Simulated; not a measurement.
# SiGe: the cell at several levels of theory, part 2 of 2

The system is SiGe, ordered on the diamond lattice (R-3m) with 4 atoms a cell, a generated structure that needn't be the ground state.

Plane waves.

## Step 3: Relaxing with r2SCAN

Start: the result of step 2.

The input, input.yaml:

```yaml
crystal:
  lattice:
    - [1.9808233162, 1.1436288748, 6.4727096601]
    - [-1.9808233162, 1.1436288748, 6.4727096601]
    - [0.0, -2.2872577497, 6.4727096601]
  atoms:
    - { symbol: Si, position: [0.1858894546, 0.1858894546, 0.1858894546] }
    - { symbol: Ge, position: [0.6892045409, 0.6892045409, 0.6892045409] }
    - { symbol: Si, position: [0.8141105454, 0.8141105454, 0.8141105454] }
    - { symbol: Ge, position: [0.3107954591, 0.3107954591, 0.3107954591] }
kpoints:
  mp_grid: { grid: [8, 8, 8] }
hamiltonian:
  xc: r2scan
scf:
  occupations: { method: fermi_dirac, width: 0.02 }
relax:
  f_tol: 0.005
  cell: {}
```

Started as:

```
$ dft run input.yaml --threads 2 --pin off --max-ram 2211MiB --backend cpu --events-out ev --progress --plain --runs-dir out
```

What it wrote:

```text
Warning: RAYON_NUM_THREADS=2 ignored (pool sized by the plan → 2); use --threads N
basis.fft_grid_basis auto: the FFT boxes are laid along the combinations [[1, 0, -1], [0, 1, -1], [0, 0, 1]] of the cell's own vectors, 3.962, 3.962 and 6.865 Å long. The dense box has 30×30×54 points. Along the cell's own vectors, as sized, it would have 54×54×54, 3.24 times as many. Of the 12 symmetry operations that the crystal satisfies within crystal.symmetry.tolerance (time reversal apart; of a slab, those that keep its plane) the dense box along the cell's own vectors carries 12, and the one as laid loses 8 of those. basis.fft_grid_basis: typed keeps the cell's own vectors: state it where this run's energies or levels are differenced outside the engine with another run's, or held beside a run that keeps those vectors.
Engine: dft, x86_64-unknown-linux-gnu
Pseudopotentials: kind: paw
Pseudopotential: Si, paw, valence charge 4, recommended cutoff 500 eV (meta_gga), Si.paw
Pseudopotential: Ge, paw, valence charge 14, recommended cutoff 500 eV (meta_gga), Ge.paw
Functional definition: r2SCAN
  parameter k0 = 0.174
  parameter k1 = 0.065
  parameter a1 = 4.9479
  exchange = r2scan_x(k0 = k0, k1 = k1, a1 = a1)
  correlation = r2scan_c
Crystal: 4 atoms, lattice volume = 87.977 Å³
Basis set: ecut = 500 eV, 2243 PW (Γ), FFT grids on a1−a3, a2−a3, a3, exchange–correlation on 120×120×216 points (64 copies of the dense FFT grid, shifted against one another)
Bands: 22, of which v1, the nominal top of the filled ones, is band 18 counted from 1 (17 counted from 0)
Symmetry: 12 space group operations
Space group: R-3m (ITA 166), of the structure as read, at distance tolerance 4.4e-5 Å
k-points: 65 of 512
Non-local potential: Si, projectors of the file, l = 0: 2, l = 1: 2, l = 2: 2
Non-local potential: Ge, projectors of the file, l = 0: 2, l = 1: 2, l = 2: 3, l = 3: 1
PAW form: soft (Blöchl's): semilocal exchange-correlation on the pseudo side does not see the compensation charge
PAW frozen core: Si, regenerated for the run's functional (the file was generated under x = pbe(κ = 0.804, μ = 0.2195149727645171), c = pbe(β = 0.06672455060314922))
PAW frozen core: Ge, regenerated for the run's functional (the file was generated under x = pbe(κ = 0.804, μ = 0.2195149727645171), c = pbe(β = 0.06672455060314922))
PAW one-centre angular grid: Si, 302 points (default); XC on 160 Gauss nodes
PAW one-centre angular grid: Ge, 590 points (default); XC on 160 Gauss nodes
Initial density: superposition of atomic densities (neutral atoms: chi_scale 0, normalization atom), corrected by the library's trained network
Initial wavefunctions: pseudopotential atomic-orbital guess
Functional: x = r2scan, c = r2scan; τ floored in thin density (d = 2e-4 eV/Å³)
SCF iter   1: F=—  HF=-9883.851022 eV  |F-HF|=—  |Δ(HF+E_count)|=         —  Δρ=5.28e-3  dr2=2.25e-2  dr2_τ=1.41e-2  ethr=1.77e-3  ⟨swp⟩=6.7  Hψ=7218  notcnv=0
preconditioner: auto → Resta (q_TF=auto, 2.351 Å⁻¹)  ε∞=4.5  [insulator: Δε(μ)=0.662 eV  Ē_g=8.457 eV  σ=0.020 eV  W_gap=1.00  n_scr=22 (ndim 8)  ℏωp=15.8 eV  f_vac=0.007  D(μ)=0.00/eV (n_scr^D=0)  ε∞_Penn≈4.5]
SCF iter   2: F=—  HF=-9883.868937 eV  |F-HF|=—  |Δ(HF+E_count)|=   1.79e-2  Δρ=1.85e-3  dr2=3.74e-3  dr2_τ=3.31e-5  ethr=6.24e-5  ⟨swp⟩=2.9  Hψ=3555  notcnv=0
SCF iter   3: F=—  HF=-9883.868170 eV  |F-HF|=—  |Δ(HF+E_count)|=   7.67e-4  Δρ=1.20e-3  dr2=1.23e-3  dr2_τ=8.60e-6  ethr=1.04e-5  ⟨swp⟩=2.6  Hψ=2623  notcnv=0
SCF iter   4: F=—  HF=-9883.867889 eV  |F-HF|=—  |Δ(HF+E_count)|=   2.81e-4  Δρ=1.41e-4  dr2=1.31e-5  dr2_τ=1.34e-7  ethr=3.42e-6  ⟨swp⟩=2.0  Hψ=2038  notcnv=0
SCF iter   5: F=—  HF=-9883.867895 eV  |F-HF|=—  |Δ(HF+E_count)|=   5.82e-6  Δρ=3.24e-5  dr2=1.10e-6  dr2_τ=8.62e-9  ethr=3.64e-8  ⟨swp⟩=2.0  Hψ=2571  notcnv=0
SCF iter   6: F=-9883.867895 eV  HF=-9883.867895 eV  |F-HF|=9.31e-9  |Δ(HF+E_count)|=   1.08e-7  Δρ=5.17e-6  dr2=2.51e-8  dr2_τ=4.27e-10  ethr=2.78e-10  ⟨swp⟩=5.0  Hψ=5447  notcnv=0
SCF 1 converged in 6 iterations: F = -9883.867895 eV  dr2 = 2.51e-8
relax step   1: F+E_penalty+E_count = -9883.86789511 eV  Δ(F+E_penalty+E_count) = +0.000e0 eV  max|allowed force component| = 7.238e-2 eV/Å  Δτ_max = 0.0000 Å  P = -2.238 GPa  Ω = 87.977 Å³  (6 SCF iters, dr2 threshold 1.00e-7 eV, accepted)
Crystal: 4 atoms, lattice volume = 85.796 Å³
Basis set: ecut = 500 eV, 2135 PW (Γ), FFT grids on a1−a3, a2−a3, a3, exchange–correlation on 120×120×216 points (64 copies of the dense FFT grid, shifted against one another)
Initial density: handed on by an earlier stage of this run
Initial wavefunctions: those handed on with the density
iter 1 solved again at ethr=6.70e-6 eV; its pass at ethr=3.10e-3 eV (dr2=2.41e-3 eV) is discarded
SCF iter   1: F=—  HF=-9883.878745 eV  |F-HF|=—  |Δ(HF+E_count)|=         —  Δρ=1.31e-3  dr2=2.45e-3  dr2_τ=1.93e-3  ethr=6.70e-6  ⟨swp⟩=1.6  Hψ=8505  notcnv=0
preconditioner: auto → Resta (q_TF=auto, 2.361 Å⁻¹)  ε∞=4.5  [insulator: Δε(μ)=0.657 eV  Ē_g=8.561 eV  σ=0.020 eV  W_gap=1.00  n_scr=22 (ndim 8)  ℏωp=16.0 eV  f_vac=0.001  D(μ)=0.00/eV (n_scr^D=0)  ε∞_Penn≈4.5]
SCF iter   2: F=—  HF=-9883.885974 eV  |F-HF|=—  |Δ(HF+E_count)|=   7.23e-3  Δρ=9.49e-4  dr2=1.19e-3  dr2_τ=2.90e-6  ethr=6.70e-6  ⟨swp⟩=2.0  Hψ=2212  notcnv=0
SCF iter   3: F=—  HF=-9883.885895 eV  |F-HF|=—  |Δ(HF+E_count)|=   7.87e-5  Δρ=1.88e-4  dr2=3.96e-5  dr2_τ=1.12e-6  ethr=3.32e-6  ⟨swp⟩=2.0  Hψ=2033  notcnv=0
SCF iter   4: F=—  HF=-9883.885887 eV  |F-HF|=—  |Δ(HF+E_count)|=   8.25e-6  Δρ=1.16e-4  dr2=7.86e-6  dr2_τ=6.67e-8  ethr=1.10e-7  ⟨swp⟩=2.0  Hψ=2604  notcnv=0
SCF iter   5: F=—  HF=-9883.885888 eV  |F-HF|=—  |Δ(HF+E_count)|=   1.78e-6  Δρ=3.76e-5  dr2=1.70e-6  dr2_τ=1.96e-8  ethr=2.18e-8  ⟨swp⟩=2.0  Hψ=2591  notcnv=0
SCF iter   6: F=-9883.885889 eV  HF=-9883.885889 eV  |F-HF|=2.70e-8  |Δ(HF+E_count)|=   5.42e-7  Δρ=8.69e-6  dr2=6.93e-8  dr2_τ=6.05e-10  ethr=1.11e-9  ⟨swp⟩=4.1  Hψ=4557  notcnv=0
SCF 2 converged in 6 iterations: F = -9883.885889 eV  dr2 = 6.93e-8
relax step   2: F+E_penalty+E_count = -9883.88588899 eV  Δ(F+E_penalty+E_count) = -1.799e-2 eV  max|allowed force component| = 5.375e-2 eV/Å  Δτ_max = 0.0079 Å  P = -0.235 GPa  Ω = 85.796 Å³  energy of the carried Pulay correction = +4.096e-4 eV  (6 SCF iters, dr2 threshold 4.00e-7 eV, accepted)
Crystal: 4 atoms, lattice volume = 85.466 Å³
iter 1 solved again at ethr=6.73e-7 eV; its pass at ethr=3.10e-3 eV (dr2=2.42e-4 eV) is discarded
SCF iter   1: F=—  HF=-9883.885878 eV  |F-HF|=—  |Δ(HF+E_count)|=         —  Δρ=4.80e-4  dr2=2.34e-4  dr2_τ=2.50e-4  ethr=6.73e-7  ⟨swp⟩=2.1  Hψ=8372  notcnv=0
preconditioner: auto → Resta (q_TF=auto, 2.362 Å⁻¹)  ε∞=4.5  [insulator: Δε(μ)=0.654 eV  Ē_g=8.570 eV  σ=0.020 eV  W_gap=1.00  n_scr=22 (ndim 8)  ℏωp=16.1 eV  f_vac=0.003  D(μ)=0.00/eV (n_scr^D=0)  ε∞_Penn≈4.5]
SCF iter   2: F=—  HF=-9883.886295 eV  |F-HF|=—  |Δ(HF+E_count)|=   4.17e-4  Δρ=3.23e-4  dr2=9.60e-5  dr2_τ=2.93e-7  ethr=6.51e-7  ⟨swp⟩=2.0  Hψ=1947  notcnv=0
SCF iter   3: F=—  HF=-9883.886285 eV  |F-HF|=—  |Δ(HF+E_count)|=   9.72e-6  Δρ=5.86e-5  dr2=4.63e-6  dr2_τ=8.61e-8  ethr=2.67e-7  ⟨swp⟩=2.8  Hψ=2480  notcnv=0
SCF iter   4: F=—  HF=-9883.886283 eV  |F-HF|=—  |Δ(HF+E_count)|=   1.73e-6  Δρ=3.74e-5  dr2=9.39e-7  dr2_τ=1.03e-8  ethr=1.29e-8  ⟨swp⟩=2.0  Hψ=2600  notcnv=0
SCF iter   5: F=—  HF=-9883.886283 eV  |F-HF|=—  |Δ(HF+E_count)|=   4.24e-8  Δρ=1.85e-5  dr2=3.04e-7  dr2_τ=1.87e-9  ethr=2.61e-9  ⟨swp⟩=2.0  Hψ=2080  notcnv=0
SCF iter   6: F=-9883.886284 eV  HF=-9883.886284 eV  |F-HF|=1.24e-9  |Δ(HF+E_count)|=   7.39e-8  Δρ=2.48e-6  dr2=5.16e-9  dr2_τ=1.05e-10  ethr=5.02e-10  ⟨swp⟩=4.4  Hψ=4576  notcnv=0
SCF 3 converged in 6 iterations: F = -9883.886284 eV  dr2 = 5.16e-9
relax step   3: F+E_penalty+E_count = -9883.88628357 eV  Δ(F+E_penalty+E_count) = -3.946e-4 eV  max|allowed force component| = 2.967e-2 eV/Å  Δτ_max = 0.0055 Å  P = +0.077 GPa  Ω = 85.466 Å³  energy of the carried Pulay correction = +4.724e-4 eV  (6 SCF iters, dr2 threshold 1.81e-7 eV, accepted)
Crystal: 4 atoms, lattice volume = 85.547 Å³
iter 1 solved again at ethr=9.43e-8 eV; its pass at ethr=3.10e-3 eV (dr2=3.39e-5 eV) is discarded
SCF iter   1: F=—  HF=-9883.886353 eV  |F-HF|=—  |Δ(HF+E_count)|=         —  Δρ=1.75e-4  dr2=3.33e-5  dr2_τ=3.10e-5  ethr=9.43e-8  ⟨swp⟩=2.3  Hψ=8228  notcnv=0
preconditioner: auto → Resta (q_TF=auto, 2.362 Å⁻¹)  ε∞=4.5  [insulator: Δε(μ)=0.657 eV  Ē_g=8.565 eV  σ=0.020 eV  W_gap=1.00  n_scr=22 (ndim 8)  ℏωp=16.1 eV  f_vac=0.004  D(μ)=0.00/eV (n_scr^D=0)  ε∞_Penn≈4.5]
SCF iter   2: F=—  HF=-9883.886399 eV  |F-HF|=—  |Δ(HF+E_count)|=   4.64e-5  Δρ=1.16e-4  dr2=1.28e-5  dr2_τ=3.58e-8  ethr=9.26e-8  ⟨swp⟩=2.0  Hψ=1942  notcnv=0
SCF iter   3: F=—  HF=-9883.886398 eV  |F-HF|=—  |Δ(HF+E_count)|=   1.30e-6  Δρ=2.02e-5  dr2=5.79e-7  dr2_τ=9.36e-9  ethr=3.57e-8  ⟨swp⟩=2.6  Hψ=2300  notcnv=0
SCF iter   4: F=—  HF=-9883.886398 eV  |F-HF|=—  |Δ(HF+E_count)|=   1.64e-7  Δρ=1.23e-5  dr2=1.20e-7  dr2_τ=1.16e-9  ethr=1.61e-9  ⟨swp⟩=2.0  Hψ=2600  notcnv=0
SCF iter   5: F=-9883.886398 eV  HF=-9883.886398 eV  |F-HF|=1.09e-9  |Δ(HF+E_count)|=   1.37e-9  Δρ=6.14e-6  dr2=3.71e-8  dr2_τ=2.20e-10  ethr=1.53e-10  ⟨swp⟩=4.0  Hψ=4625  notcnv=0
SCF 4 converged in 5 iterations: F = -9883.886398 eV  dr2 = 3.71e-8
relax step   4: F+E_penalty+E_count = -9883.88639765 eV  Δ(F+E_penalty+E_count) = -1.141e-4 eV  max|allowed force component| = 1.064e-3 eV/Å  Δτ_max = 0.0020 Å  P = +0.001 GPa  Ω = 85.547 Å³  energy of the carried Pulay correction = +4.569e-4 eV  (5 SCF iters, dr2 threshold 5.50e-8 eV, accepted)
Basis set: ecut = 500 eV, 2135 PW (Γ), FFT grids on a1−a3, a2−a3, a3, exchange–correlation on 120×120×200 points (64 copies of the dense FFT grid, shifted against one another)
Initial wavefunctions: pseudopotential atomic-orbital guess (no wavefunctions were taken with the density)
iter 1 solved again at ethr=2.00e-7 eV; its pass at ethr=3.10e-3 eV (dr2=7.19e-5 eV) is discarded
SCF iter   1: F=—  HF=-9883.885964 eV  |F-HF|=—  |Δ(HF+E_count)|=         —  Δρ=1.98e-5  dr2=8.66e-8  dr2_τ=2.28e-7  ethr=2.00e-7  ⟨swp⟩=3.4  Hψ=11041  notcnv=0
preconditioner: auto → Resta (q_TF=auto, 2.362 Å⁻¹)  ε∞=4.5  [insulator: Δε(μ)=0.659 eV  Ē_g=8.566 eV  σ=0.020 eV  W_gap=1.00  n_scr=22 (ndim 8)  ℏωp=16.1 eV  f_vac=0.004  D(μ)=0.00/eV (n_scr^D=0)  ε∞_Penn≈4.5]
SCF iter   2: F=—  HF=-9883.885964 eV  |F-HF|=—  |Δ(HF+E_count)|=   3.08e-7  Δρ=1.36e-5  dr2=5.86e-8  dr2_τ=3.06e-9  ethr=2.40e-10  ⟨swp⟩=2.1  Hψ=2610  notcnv=0
SCF iter   3: F=—  HF=-9883.885964 eV  |F-HF|=—  |Δ(HF+E_count)|=   7.22e-8  Δρ=3.22e-6  dr2=4.99e-9  dr2_τ=2.72e-10  ethr=1.63e-10  ⟨swp⟩=2.0  Hψ=1950  notcnv=0
SCF iter   4: F=—  HF=-9883.885964 eV  |F-HF|=—  |Δ(HF+E_count)|=   2.20e-9  Δρ=7.86e-7  dr2=5.91e-10  dr2_τ=6.09e-12  ethr=1.39e-11  ⟨swp⟩=2.0  Hψ=2600  notcnv=0
SCF iter   5: F=—  HF=-9883.885964 eV  |F-HF|=—  |Δ(HF+E_count)|=  3.77e-10  Δρ=2.09e-7  dr2=4.86e-11  dr2_τ=5.65e-13  ethr=1.64e-12  ⟨swp⟩=2.0  Hψ=2599  notcnv=0
SCF iter   6: F=-9883.885964 eV  HF=-9883.885964 eV  |F-HF|=0.00e0  |Δ(HF+E_count)|=  5.46e-12  Δρ=3.96e-8  dr2=2.89e-12  dr2_τ=3.80e-14  ethr=1.00e-12  ⟨swp⟩=4.0  Hψ=4550  notcnv=0
SCF 5 converged in 6 iterations: F = -9883.885964 eV  dr2 = 2.89e-12
relax step   5: F+E_penalty+E_count = -9883.88596437 eV  Δ(F+E_penalty+E_count) = +4.333e-4 eV  max|allowed force component| = 1.092e-3 eV/Å  Δτ_max = 0.0000 Å  P = -0.002 GPa  Ω = 85.547 Å³  stress off target by 3.91e-3 GPa  SCF on the basis re-selected at this cell (its energy is not comparable with the rows above)  (6 SCF iters)
basis re-selected at this cell: Δ(F+E_penalty+E_count) = +4.333e-4 eV, ΔP = -0.002 GPa vs the last step (what re-selecting the basis moved, of the pressure what is left beyond the Pulay correction that the steps carried, after the strain that the cell walked since its last selection, with what the two solves' SCF thresholds leave and, on support functions, any second-order correction that the steps lacked; it is no measure of the basis error at this ecutwfc). The dense FFT grid was sized anew with the basis: this SCF ran on 30×30×50 points, the steps before it on 30×30×54, so part of this shift can come from that change (see relax.cell in the input reference). This SCF's stress stands 3.91e-3 GPa from its target on what of the cell is left free (relax.cell.stress_tol is 5.00e-2 GPa) and its largest allowed force component is 1.09e-3 eV/Å (relax.f_tol is 5.00e-3 eV/Å): within both
SCF converged after 6 iterations
Free energy (F): -9883.885964 eV
Harris-Foulkes:  -9883.885964 eV  (|F-HF|=0.00e0)
Internal energy: -9883.885964 eV  (E = F + TS)
E sigma→0 (E₀):  -9883.885964 eV
Fermi energy:    7.726305 eV
--- Per-component energies (eV) ---
  E_band       = -324.916878
  E_kinetic    = 302.852055
  E_local      = -6117.818614  (includes V_loc(G=0)·N_el)
  E_nonlocal   = 890.184357
  E_hartree    = 2740.404471
  E_xc         = -241.288045
  E_vxc        = -235.406388  (∫ρ·V_xc dr)
  E_paw        = -5107.576935  (= ΣΔE_a)
  E_vpaw       = -657.048128  (= ΣTr[D̂ρ^β])
  E_aug_tail   = 0.000044  (compensation charges beyond the density's cutoff)
  E_vtau       = 11.510834  (kinetic-family band-sum trace: ∫τ·v_τ [+ j·A + Jᵃ·Aᵃ] dr)
  E_ewald      = -2348.318900
  E_core_change = -2.324397  (= ΣΔE_core)
  E_smearing   = -0.000000  (= −TS)
  E_closure    = 0.000000  (closes the sum)
  Σ components = -9883.885964   (vs F -9883.885964, Δ=0.00e0)
--- Forces (eV/Å), atoms counted from 1 ---
  atom   1  Si     0.00000000    -0.00000000     0.00090977
  atom   2  Ge     0.00000000    -0.00000000     0.00109212
  atom   3  Si    -0.00000000     0.00000000    -0.00090977
  atom   4  Ge    -0.00000000     0.00000000    -0.00109212
  max |Σ_I F_I| component: 3.94e-31 eV/Å
--- Stress (GPa, compression-positive) ---
       -0.000300       0.000000       0.000000
        0.000000      -0.000300       0.000000
        0.000000       0.000000      -0.003908
  P = ⅓ Tr σ = -0.0015 GPa (-0.015 kbar)
--- Relaxed structure (4 steps of the walk, 4 accepted, 1 SCFs on fresh bases) ---
  F+E_penalty+E_count = -9883.88596437 eV   max|allowed force component| = 1.092e-3 eV/Å   (the final SCF, on the basis selected at the relaxed cell)
  cell:  # Å, volume = 85.5471 Å³
    - [1.9627184939101527, 1.1331760507859776, 6.4105976089598755]
    - [-1.9627184939101527, 1.1331760507859776, 6.4105976089598755]
    - [-4.358497322097056e-33, -2.266352101621475, 6.410597608951121]
  atoms:
    - { symbol: Si, position: [0.1861189418686076, 0.1861189418686076, 0.18611894186860758] }
    - { symbol: Ge, position: [0.688976973153973, 0.688976973153973, 0.6889769731539729] }
    - { symbol: Si, position: [0.8138810581313924, 0.8138810581313924, 0.8138810581313924] }
    - { symbol: Ge, position: [0.31102302684602706, 0.31102302684602706, 0.311023026846027] }
```

Wall time 79 s (2 threads of AMD EPYC (Zen 3), shared host); peak memory 0.69 GiB.

Step by step:

| step | energy change (meV/atom) | largest force (eV/Å) | pressure (GPa) | volume (Å³/atom) |
| --- | --- | --- | --- | --- |
| 1 | 0.0 | 0.0724 | -2.24 | 21.994 |
| 2 | -4.5 | 0.0538 | -0.23 | 21.449 |
| 3 | -4.6 | 0.0297 | 0.08 | 21.366 |
| 4 | -4.6 | 0.0011 | 0.00 | 21.387 |
| 5 | -4.5 | 0.0011 | 0.00 | 21.387 |

Step 5 solves the same cell on a plane-wave basis chosen anew, so the energy can jump there without a move.

The table lists every geometry solved, with passes on a fresh basis, whose energies don't compare exactly with the rows above.

|  | before | after | change |
| --- | --- | --- | --- |
| a (Å) | 3.962 | 3.925 | -0.91 % |
| c (Å) | 19.418 | 19.232 | -0.96 % |
| volume (Å³/atom) | 21.994 | 21.387 | -2.76 % |
| shortest distance (Å) | 2.406 | 2.387 | -0.80 % |
| space group | R-3m | R-3m | same |

## Step 4: Results

The summary covers parts 1 to 2.

| level | a (Å) | c (Å) | volume (Å³/atom) | space group | SCF geometries |
| --- | --- | --- | --- | --- | --- |
| PBE | 3.962 | 19.418 | 21.994 | R-3m | 8 |
| r2SCAN | 3.925 | 19.232 | 21.387 | R-3m | 5 |

From the start to the first minimum the volume moved by +15.9 %. r2SCAN gives the smallest cell and PBE the largest; they differ by 2.8 % in volume, a mean of 0.9 % in length.
